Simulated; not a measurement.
# In4P3N: the cell at several levels of theory

Cell and atoms of In4P3N as one 8-atom ordering (Cm) on the wurtzite lattice are relaxed in turn with PBE and r2SCAN. This is a trial cell built on a prototype, not taken from a measured structure, and it needn't be the compound's ground state.

Code: an electronic-structure code. PAW datasets, plane waves, zero pressure. Spin-unpolarised throughout. Whether this structure exists isn't addressed.

**1. The structure to begin with**

This is the cell as the run starts from it, not yet at rest; its lengths are not the crystal's.

The symmetry is Cm (No. 8, monoclinic); a = 14.150 Å, b = 3.828 Å, c = 6.630 Å, β = 117.9° in the conventional setting, 19.83 Å³ an atom. 

The structure in full:

```xyz
8
Lattice="7.0752 -1.9138 0.0000 7.0752 1.9138 0.0000 -3.1062 0.0000 5.8571" Properties=species:S:1:pos:R:3 pbc="T T T"
N    -2.0708    0.0000    3.9047
P    10.3540    0.0000    0.4881
In    0.0000    0.0000    5.0029
In   12.4248    0.0000    1.5863
P     6.5575    0.0000    0.9762
P     1.7257    0.0000    3.4166
In    8.6283    0.0000    2.0744
In    3.7965    0.0000    4.5148
```

**2. Relaxing with PBE**

Contents of input.yaml:

```yaml
crystal:
  lattice:
    - [7.0752219168, -1.9138475733, 0.0]
    - [7.0752219168, 1.9138475733, 0.0]
    - [-3.1061746841, 0.0, 5.8570836802]
  atoms:
    - { symbol: "N", position: [0.0, 0.0, 0.6666666667] }
    - { symbol: P, position: [0.75, 0.75, 0.0833333333] }
    - { symbol: In, position: [0.1875, 0.1875, 0.8541666667] }
    - { symbol: In, position: [0.9375, 0.9375, 0.2708333333] }
    - { symbol: P, position: [0.5, 0.5, 0.1666666667] }
    - { symbol: P, position: [0.25, 0.25, 0.5833333333] }
    - { symbol: In, position: [0.6875, 0.6875, 0.3541666667] }
    - { symbol: In, position: [0.4375, 0.4375, 0.7708333333] }
kpoints:
  mp_grid: { grid: [6, 6, 4] }
hamiltonian:
  xc: pbe
scf:
  occupations: { method: fermi_dirac, width: 0.02 }
relax:
  f_tol: 0.005
  cell: {}
```

Run with:

```
dft run input.yaml --threads 4 --pin off --max-ram 6451MiB --backend cpu --events-out ev --progress --plain --runs-dir out
```

Log:

```text
Warning: RAYON_NUM_THREADS=4 ignored (pool sized by the plan → 4); use --threads N
Engine: dft, x86_64-unknown-linux-gnu
Pseudopotentials: kind: paw
Pseudopotential: N, paw, valence charge 5, recommended cutoff 420 eV (normal), N.paw
Pseudopotential: P, paw, valence charge 5, recommended cutoff 420 eV (normal), P.paw
Pseudopotential: In, paw, valence charge 13, recommended cutoff 420 eV (normal), In.paw
Functional definition: PBE
  parameter kappa = 0.804
  parameter beta = 0.06672455060314922
  exchange = pbe_x(kappa = kappa, mu = beta*pi^2/3)
  correlation = pbe_c(beta = beta)
Crystal: 8 atoms, lattice volume = 158.620 Å³
Basis set: ecut = 420 eV, 3081 PW (Γ), exchange–correlation on 100×100×90 points (8 copies of the dense FFT grid, shifted against one another)
Bands: 44, of which v1, the nominal top of the filled ones, is band 36 counted from 1 (35 counted from 0)
Symmetry: 2 space group operations
Space group: Cm (ITA 8), of the structure as read, at distance tolerance 5.4e-5 Å
k-points: 47 of 144 (time reversal used)
Non-local potential: N, projectors of the file, l = 0: 2, l = 1: 2, l = 2: 1
Non-local potential: P, projectors of the file, l = 0: 2, l = 1: 2, l = 2: 2
Non-local potential: In, projectors of the file, l = 0: 2, l = 1: 2, l = 2: 2, l = 3: 2
PAW form: soft (Blöchl's): semilocal exchange-correlation on the pseudo side does not see the compensation charge
PAW one-centre angular grid: N, 110 points (default); XC on 64 Gauss nodes
PAW one-centre angular grid: P, 110 points (default); XC on 64 Gauss nodes
PAW one-centre angular grid: In, 590 points (default); XC on 64 Gauss nodes
Initial density: superposition of atomic densities (neutral atoms: chi_scale 0, normalization atom), corrected by the library's trained network
Initial wavefunctions: pseudopotential atomic-orbital guess
Functional: x = pbe(κ = 0.804, μ = 0.2195149727645171), c = pbe(β = 0.06672455060314922)
SCF iter   1: F=—  HF=-25040.045029 eV  |F-HF|=—  |Δ(HF+E_count)|=         —  Δρ=2.72e-3  dr2=2.64e-2  ethr=1.77e-3  ⟨swp⟩=9.3  Hψ=9982  notcnv=0  defer=9
preconditioner: auto → Resta (q_TF=auto, 2.392 Å⁻¹)  ε∞=4.2  [insulator: Δε(μ)=0.259 eV  Ē_g=14.052 eV  σ=0.020 eV  W_gap=1.00  n_scr=38 (ndim 8)  ℏωp=25.0 eV  f_vac=0.012  D(μ)=0.00/eV (n_scr^D=0)  ε∞_Penn≈4.2]
SCF iter   2: F=—  HF=-25040.042816 eV  |F-HF|=—  |Δ(HF+E_count)|=   2.21e-3  Δρ=1.64e-3  dr2=5.36e-3  ethr=3.66e-5  ⟨swp⟩=3.3  Hψ=4256  notcnv=0  defer=126
SCF iter   3: F=—  HF=-25040.042019 eV  |F-HF|=—  |Δ(HF+E_count)|=   7.97e-4  Δρ=6.19e-4  dr2=2.04e-3  ethr=7.45e-6  ⟨swp⟩=2.3  Hψ=2914  notcnv=0  defer=126
SCF iter   4: F=—  HF=-25040.041674 eV  |F-HF|=—  |Δ(HF+E_count)|=   3.45e-4  Δρ=3.16e-4  dr2=4.26e-4  ethr=2.84e-6  ⟨swp⟩=2.0  Hψ=2258  notcnv=0  defer=126
SCF iter   5: F=—  HF=-25040.041588 eV  |F-HF|=—  |Δ(HF+E_count)|=   8.58e-5  Δρ=9.21e-5  dr2=3.18e-5  ethr=5.92e-7  ⟨swp⟩=2.5  Hψ=3184  notcnv=0  defer=126
SCF iter   6: F=—  HF=-25040.041490 eV  |F-HF|=—  |Δ(HF+E_count)|=   9.78e-5  Δρ=2.14e-5  dr2=1.61e-6  ethr=4.42e-8  ⟨swp⟩=2.2  Hψ=2962  notcnv=0  defer=126
SCF iter   7: F=-25040.041491 eV  HF=-25040.041491 eV  |F-HF|=7.18e-8  |Δ(HF+E_count)|=   5.81e-7  Δρ=5.34e-6  dr2=6.77e-8  ethr=1.39e-10  ⟨swp⟩=3.7  Hψ=8959  notcnv=0
SCF 1 converged in 7 iterations: F = -25040.041491 eV  dr2 = 6.77e-8
relax step   1: F+E_penalty+E_count = -25040.04149102 eV  Δ(F+E_penalty+E_count) = +0.000e0 eV  max|allowed force component| = 3.363e0 eV/Å  Δτ_max = 0.0000 Å  P = +20.510 GPa  Ω = 158.620 Å³  (7 SCF iters, dr2 threshold 1.00e-7 eV, accepted)
Crystal: 8 atoms, lattice volume = 177.440 Å³
Basis set: ecut = 420 eV, 3497 PW (Γ), exchange–correlation on 100×100×90 points (8 copies of the dense FFT grid, shifted against one another)
Initial density: handed on by an earlier stage of this run
Initial wavefunctions: those handed on with the density
iter 1 solved again at ethr=5.06e-4 eV; its pass at ethr=3.10e-3 eV (dr2=3.65e-1 eV) is discarded
SCF iter   1: F=—  HF=-25042.611347 eV  |F-HF|=—  |Δ(HF+E_count)|=         —  Δρ=1.46e-2  dr2=3.65e-1  ethr=5.06e-4  ⟨swp⟩=2.0  Hψ=12965  notcnv=0
preconditioner: auto → Kerker (q_TF=auto, 2.347 Å⁻¹)  [metal: Δε(μ)=0.022 eV  Ē_g=13.675 eV  σ=0.020 eV  W_gap=0.26  n_scr=38 (ndim 8)  ℏωp=23.7 eV  f_vac=0.037  D(μ)=0.39/eV (n_scr^D=0)]
SCF iter   2: F=—  HF=-25042.526037 eV  |F-HF|=—  |Δ(HF+E_count)|=   8.53e-2  Δρ=7.12e-3  dr2=1.01e-1  ethr=5.06e-4  ⟨swp⟩=3.2  Hψ=4142  notcnv=0
SCF iter   3: F=—  HF=-25042.507957 eV  |F-HF|=—  |Δ(HF+E_count)|=   1.81e-2  Δρ=1.67e-3  dr2=1.39e-2  ethr=1.40e-4  ⟨swp⟩=4.0  Hψ=4472  notcnv=0
SCF iter   4: F=—  HF=-25042.509194 eV  |F-HF|=—  |Δ(HF+E_count)|=   1.24e-3  Δρ=7.73e-4  dr2=4.20e-3  ethr=1.93e-5  ⟨swp⟩=2.8  Hψ=3091  notcnv=0
SCF iter   5: F=—  HF=-25042.509572 eV  |F-HF|=—  |Δ(HF+E_count)|=   3.78e-4  Δρ=9.54e-4  dr2=1.97e-3  ethr=5.83e-6  ⟨swp⟩=2.2  Hψ=3184  notcnv=0
SCF iter   6: F=—  HF=-25042.509297 eV  |F-HF|=—  |Δ(HF+E_count)|=   2.75e-4  Δρ=2.49e-4  dr2=2.32e-4  ethr=2.74e-6  ⟨swp⟩=2.0  Hψ=4057  notcnv=0
SCF iter   7: F=—  HF=-25042.509192 eV  |F-HF|=—  |Δ(HF+E_count)|=   1.05e-4  Δρ=7.76e-5  dr2=2.98e-5  ethr=3.22e-7  ⟨swp⟩=2.4  Hψ=2635  notcnv=0
SCF iter   8: F=—  HF=-25042.509194 eV  |F-HF|=—  |Δ(HF+E_count)|=   2.31e-6  Δρ=3.70e-5  dr2=7.05e-6  ethr=4.14e-8  ⟨swp⟩=2.5  Hψ=3574  notcnv=0
SCF iter   9: F=-25042.509196 eV  HF=-25042.509196 eV  |F-HF|=1.16e-7  |Δ(HF+E_count)|=   1.25e-6  Δρ=1.20e-5  dr2=5.22e-7  ethr=1.11e-9  ⟨swp⟩=3.6  Hψ=8584  notcnv=0
SCF 2 converged in 9 iterations: F = -25042.509196 eV  dr2 = 5.22e-7
relax step   2: F+E_penalty+E_count = -25042.50919579 eV  Δ(F+E_penalty+E_count) = -2.468e0 eV  max|allowed force component| = 7.361e-1 eV/Å  Δτ_max = 0.1949 Å  P = +4.992 GPa  Ω = 177.440 Å³  energy of the carried Pulay correction = -1.262e-2 eV  (9 SCF iters, dr2 threshold 8.00e-7 eV, accepted)
Crystal: 8 atoms, lattice volume = 185.285 Å³
Basis set: ecut = 420 eV, 3615 PW (Γ), exchange–correlation on 100×100×90 points (8 copies of the dense FFT grid, shifted against one another)
iter 1 solved again at ethr=6.11e-5 eV; its pass at ethr=3.10e-3 eV (dr2=4.40e-2 eV) is discarded
SCF iter   1: F=—  HF=-25042.728942 eV  |F-HF|=—  |Δ(HF+E_count)|=         —  Δρ=5.15e-3  dr2=4.38e-2  ethr=6.11e-5  ⟨swp⟩=3.3  Hψ=11469  notcnv=0
preconditioner: auto → Kerker (q_TF=auto, 2.331 Å⁻¹)  [metal: Δε(μ)=0.030 eV  Ē_g=13.407 eV  σ=0.020 eV  W_gap=0.36  n_scr=38 (ndim 8)  ℏωp=23.1 eV  f_vac=0.029  D(μ)=0.74/eV (n_scr^D=0)]
SCF iter   2: F=—  HF=-25042.720417 eV  |F-HF|=—  |Δ(HF+E_count)|=   8.52e-3  Δρ=2.70e-3  dr2=1.36e-2  ethr=6.09e-5  ⟨swp⟩=3.0  Hψ=4062  notcnv=0
SCF iter   3: F=—  HF=-25042.718418 eV  |F-HF|=—  |Δ(HF+E_count)|=   2.00e-3  Δρ=5.40e-4  dr2=1.17e-3  ethr=1.89e-5  ⟨swp⟩=3.1  Hψ=3934  notcnv=0
SCF iter   4: F=—  HF=-25042.718646 eV  |F-HF|=—  |Δ(HF+E_count)|=   2.28e-4  Δρ=1.80e-4  dr2=1.93e-4  ethr=1.62e-6  ⟨swp⟩=2.0  Hψ=2618  notcnv=0
SCF iter   5: F=—  HF=-25042.718642 eV  |F-HF|=—  |Δ(HF+E_count)|=   4.19e-6  Δρ=1.06e-4  dr2=3.58e-5  ethr=2.67e-7  ⟨swp⟩=2.8  Hψ=3695  notcnv=0
SCF iter   6: F=—  HF=-25042.718655 eV  |F-HF|=—  |Δ(HF+E_count)|=   1.32e-5  Δρ=1.08e-4  dr2=3.29e-5  ethr=4.97e-8  ⟨swp⟩=2.0  Hψ=3947  notcnv=0
SCF iter   7: F=—  HF=-25042.718652 eV  |F-HF|=—  |Δ(HF+E_count)|=   2.83e-6  Δρ=2.62e-5  dr2=2.78e-6  ethr=4.57e-8  ⟨swp⟩=2.0  Hψ=2858  notcnv=0
SCF iter   8: F=-25042.718652 eV  HF=-25042.718653 eV  |F-HF|=1.05e-7  |Δ(HF+E_count)|=   5.67e-7  Δρ=1.00e-5  dr2=5.74e-7  ethr=1.11e-9  ⟨swp⟩=5.0  Hψ=6776  notcnv=0
SCF 3 converged in 8 iterations: F = -25042.718652 eV  dr2 = 5.74e-7
relax step   3: F+E_penalty+E_count = -25042.71865247 eV  Δ(F+E_penalty+E_count) = -2.095e-1 eV  max|allowed force component| = 1.494e-1 eV/Å  Δτ_max = 0.0652 Å  P = +1.126 GPa  Ω = 185.285 Å³  energy of the carried Pulay correction = -1.748e-2 eV  (8 SCF iters, dr2 threshold 8.00e-7 eV, accepted)
[... 12 lines left out ...]
relax step   4: F+E_penalty+E_count = -25042.73345902 eV  Δ(F+E_penalty+E_count) = -1.481e-2 eV  max|allowed force component| = 7.283e-2 eV/Å  Δτ_max = 0.0210 Å  P = -0.060 GPa  Ω = 188.430 Å³  energy of the carried Pulay correction = -1.937e-2 eV  (7 SCF iters, dr2 threshold 8.00e-7 eV, accepted)
[... 11 lines left out ...]
relax step   5: F+E_penalty+E_count = -25042.73490396 eV  Δ(F+E_penalty+E_count) = -1.445e-3 eV  max|allowed force component| = 2.422e-2 eV/Å  Δτ_max = 0.0100 Å  P = +0.012 GPa  Ω = 188.175 Å³  energy of the carried Pulay correction = -1.922e-2 eV  (7 SCF iters, dr2 threshold 3.31e-7 eV, accepted)
[... 12 lines left out ...]
relax step   6: F+E_penalty+E_count = -25042.73497662 eV  Δ(F+E_penalty+E_count) = -7.266e-5 eV  max|allowed force component| = 8.466e-3 eV/Å  Δτ_max = 0.0031 Å  P = -0.000 GPa  Ω = 188.242 Å³  energy of the carried Pulay correction = -1.926e-2 eV  (7 SCF iters, dr2 threshold 3.67e-8 eV, accepted)
[... 10 lines left out ...]
relax step   7: F+E_penalty+E_count = -25042.73499372 eV  Δ(F+E_penalty+E_count) = -1.710e-5 eV  max|allowed force component| = 1.950e-3 eV/Å  Δτ_max = 0.0015 Å  P = -0.002 GPa  Ω = 188.238 Å³  energy of the carried Pulay correction = -1.925e-2 eV  (6 SCF iters, dr2 threshold 4.48e-9 eV, accepted)
[... 13 lines left out ...]
relax step   8: F+E_penalty+E_count = -25042.76785348 eV  Δ(F+E_penalty+E_count) = -3.286e-2 eV  max|allowed force component| = 1.893e-3 eV/Å  Δτ_max = 0.0000 Å  P = +0.166 GPa  Ω = 188.238 Å³  stress off target by 1.74e-1 GPa  SCF on the basis re-selected at this cell (its energy is not comparable with the rows above)  (8 SCF iters)
[... 11 lines left out ...]
relax step   9: F+E_penalty+E_count = -25042.76783235 eV  Δ(F+E_penalty+E_count) = +2.112e-5 eV  max|allowed force component| = 3.018e-3 eV/Å  Δτ_max = 0.0021 Å  P = +0.004 GPa  Ω = 188.700 Å³  energy of the carried Pulay correction = -2.584e-4 eV  (6 SCF iters, dr2 threshold 7.57e-8 eV, accepted)
iter 1 solved again at ethr=1.09e-7 eV; its pass at ethr=3.10e-3 eV (dr2=7.82e-5 eV) is discarded
SCF iter   1: F=—  HF=-25042.768049 eV  |F-HF|=—  |Δ(HF+E_count)|=         —  Δρ=7.45e-6  dr2=7.19e-8  ethr=1.09e-7  ⟨swp⟩=4.0  Hψ=16040  notcnv=0
preconditioner: auto → Kerker (q_TF=auto, 2.324 Å⁻¹)  [metal: Δε(μ)=0.058 eV  Ē_g=13.324 eV  σ=0.020 eV  W_gap=0.45  n_scr=38 (ndim 8)  ℏωp=22.9 eV  f_vac=0.027  D(μ)=0.52/eV (n_scr^D=0)]
SCF iter   2: F=—  HF=-25042.768071 eV  |F-HF|=—  |Δ(HF+E_count)|=   2.14e-5  Δρ=3.84e-6  dr2=2.74e-8  ethr=9.98e-11  ⟨swp⟩=3.0  Hψ=4258  notcnv=0
SCF iter   3: F=—  HF=-25042.768071 eV  |F-HF|=—  |Δ(HF+E_count)|=   1.30e-7  Δρ=2.06e-6  dr2=1.67e-8  ethr=3.80e-11  ⟨swp⟩=1.9  Hψ=2208  notcnv=0
SCF iter   4: F=—  HF=-25042.768071 eV  |F-HF|=—  |Δ(HF+E_count)|=   3.29e-8  Δρ=7.67e-7  dr2=3.62e-9  ethr=2.33e-11  ⟨swp⟩=2.0  Hψ=2684  notcnv=0
SCF iter   5: F=—  HF=-25042.768071 eV  |F-HF|=—  |Δ(HF+E_count)|=   4.13e-9  Δρ=3.43e-7  dr2=5.52e-10  ethr=5.03e-12  ⟨swp⟩=2.0  Hψ=2681  notcnv=0
SCF iter   6: F=-25042.768071 eV  HF=-25042.768071 eV  |F-HF|=2.18e-11  |Δ(HF+E_count)|=  1.46e-10  Δρ=9.18e-8  dr2=3.42e-11  ethr=1.00e-12  ⟨swp⟩=4.0  Hψ=8559  notcnv=0
SCF 10 converged in 6 iterations: F = -25042.768071 eV  dr2 = 3.42e-11
relax step  10: F+E_penalty+E_count = -25042.76807072 eV  Δ(F+E_penalty+E_count) = -2.384e-4 eV  max|allowed force component| = 2.984e-3 eV/Å  Δτ_max = 0.0000 Å  P = +0.004 GPa  Ω = 188.700 Å³  stress off target by 8.03e-3 GPa  SCF on the basis re-selected at this cell (its energy is not comparable with the rows above)  (6 SCF iters)
basis re-selected at this cell: Δ(F+E_penalty+E_count) = -2.384e-4 eV, ΔP = +0.000 GPa vs the last step (what re-selecting the basis moved, of the pressure what is left beyond the Pulay correction that the steps carried, after the strain that the cell walked since its last selection, with what the two solves' SCF thresholds leave and, on support functions, any second-order correction that the steps lacked; it is no measure of the basis error at this ecutwfc). This SCF's stress stands 8.03e-3 GPa from its target on what of the cell is left free (relax.cell.stress_tol is 5.00e-2 GPa) and its largest allowed force component is 2.98e-3 eV/Å (relax.f_tol is 5.00e-3 eV/Å): within both
SCF converged after 6 iterations
Free energy (F): -25042.768071 eV
Harris-Foulkes:  -25042.768071 eV  (|F-HF|=2.18e-11)
Internal energy: -25042.767386 eV  (E = F + TS)
E sigma→0 (E₀):  -25042.767728 eV
Entropy (-TS):   -0.000685 eV (-0.086 meV/atom)
Fermi energy:    7.185830 eV
--- Per-component energies (eV) ---
  E_band       = -204.837967
  E_kinetic    = 1306.984534
  E_local      = -5732.115821  (includes V_loc(G=0)·N_el)
  E_nonlocal   = 1618.970214
  E_hartree    = 2257.270188
  E_xc         = -1101.882793
  E_vxc        = -651.024876  (∫ρ·V_xc dr)
  E_paw        = -18459.453946  (= ΣΔE_a)
  E_vpaw       = -1262.192638  (= ΣTr[D̂ρ^β])
  E_aug_tail   = 0.000201  (compensation charges beyond the density's cutoff)
  E_ewald      = -4932.539962
  E_smearing   = -0.000685  (= −TS)
  E_closure    = 0.000000  (closes the sum)
  Σ components = -25042.768071   (vs F -25042.768071, Δ=0.00e0)
--- Forces (eV/Å), atoms counted from 1 ---
  atom   1  N     -0.00192970     0.00000000    -0.00081168
  atom   2  P      0.00148726     0.00000000     0.00021040
  atom   3  In     0.00222338     0.00000000    -0.00111946
  atom   4  In    -0.00085572     0.00000000     0.00065232
  atom   5  P     -0.00111744     0.00000000    -0.00011470
  atom   6  P      0.00298348     0.00000000    -0.00169655
  atom   7  In    -0.00018308     0.00000000     0.00159201
  atom   8  In    -0.00260869     0.00000000     0.00128742
  max |Σ_I F_I| component: 5.08e-7 eV/Å
--- Stress (GPa, compression-positive) ---
        0.000309       0.000000       0.003947
        0.000000       0.008030      -0.000000
        0.003947      -0.000000       0.003265
  P = ⅓ Tr σ = 0.0039 GPa (0.039 kbar)
--- Relaxed structure (8 steps of the walk, 8 accepted, 2 SCFs on fresh bases) ---
  F+E_penalty+E_count = -25042.76807072 eV   max|allowed force component| = 2.984e-3 eV/Å   (the final SCF, on the basis selected at the relaxed cell)
  cell:  # Å, volume = 188.6996 Å³
    - [7.508959848100047, -2.02856487259069, 0.00584292873440482]
    - [7.508959848100047, 2.02856487259069, 0.005842928734404868]
    - [-3.291758016275837, 7.424520258603835e-17, 6.191454346900529]
  atoms:
    - { symbol: N, position: [0.0003840345494679487, 0.0003840345494679209, 0.6626539781267377] }
    - { symbol: P, position: [0.743509453780422, 0.743509453780422, 0.073083581819465] }
    - { symbol: In, position: [0.1695022271293165, 0.16950222712931645, 0.8313098934059502] }
    - { symbol: In, position: [0.9394702311358984, 0.9394702311358983, 0.3026875995542967] }
    - { symbol: P, position: [0.4980729547532827, 0.4980729547532827, 0.16933492239879275] }
    - { symbol: P, position: [0.2584473396534126, 0.2584473396534126, 0.5934686043085772] }
    - { symbol: In, position: [0.6878975937835871, 0.6878975937835871, 0.3586915842252349] }
    - { symbol: In, position: [0.4527161652146129, 0.45271616521461283, 0.7587698361609453] }
```

Wall time 2.6 min (4 threads of Intel Xeon at 2.50GHz (Skylake/Cascade Lake), shared host); peak memory 0.75 GiB.

Step by step:

```csv
step,energy change (meV/atom),largest force (eV/Å),pressure (GPa),volume (Å³/atom)
1,0.0,3.3628,20.51,19.828
2,-308.5,0.7361,4.99,22.180
3,-334.6,0.1494,1.13,23.161
4,-336.5,0.0728,-0.06,23.554
5,-336.7,0.0242,0.01,23.522
6,-336.7,0.0085,0.00,23.530
7,-336.7,0.0019,0.00,23.530
8,-340.8,0.0019,0.17,23.530
9,-340.8,0.0030,0.00,23.587
10,-340.8,0.0030,0.00,23.587
```

Step 8 solves the same cell on a plane-wave basis chosen anew, so the energy can jump there without a move.

The table lists every geometry solved, with passes on a fresh basis, whose energies don't compare exactly with the rows above.

|  | before | after | change |
| --- | --- | --- | --- |
| a (Å) | 14.150 | 14.992 | +5.95 % |
| b (Å) | 3.828 | 4.057 | +5.99 % |
| c (Å) | 6.630 | 7.012 | +5.77 % |
| β (°) | 117.938 | 117.767 | -0.15 % |
| volume (Å³/atom) | 19.828 | 23.587 | +18.96 % |
| shortest distance (Å) | 2.344 | 2.243 | -4.29 % |
| space group | Cm | Cm | same |

[end of part 1 of 2]
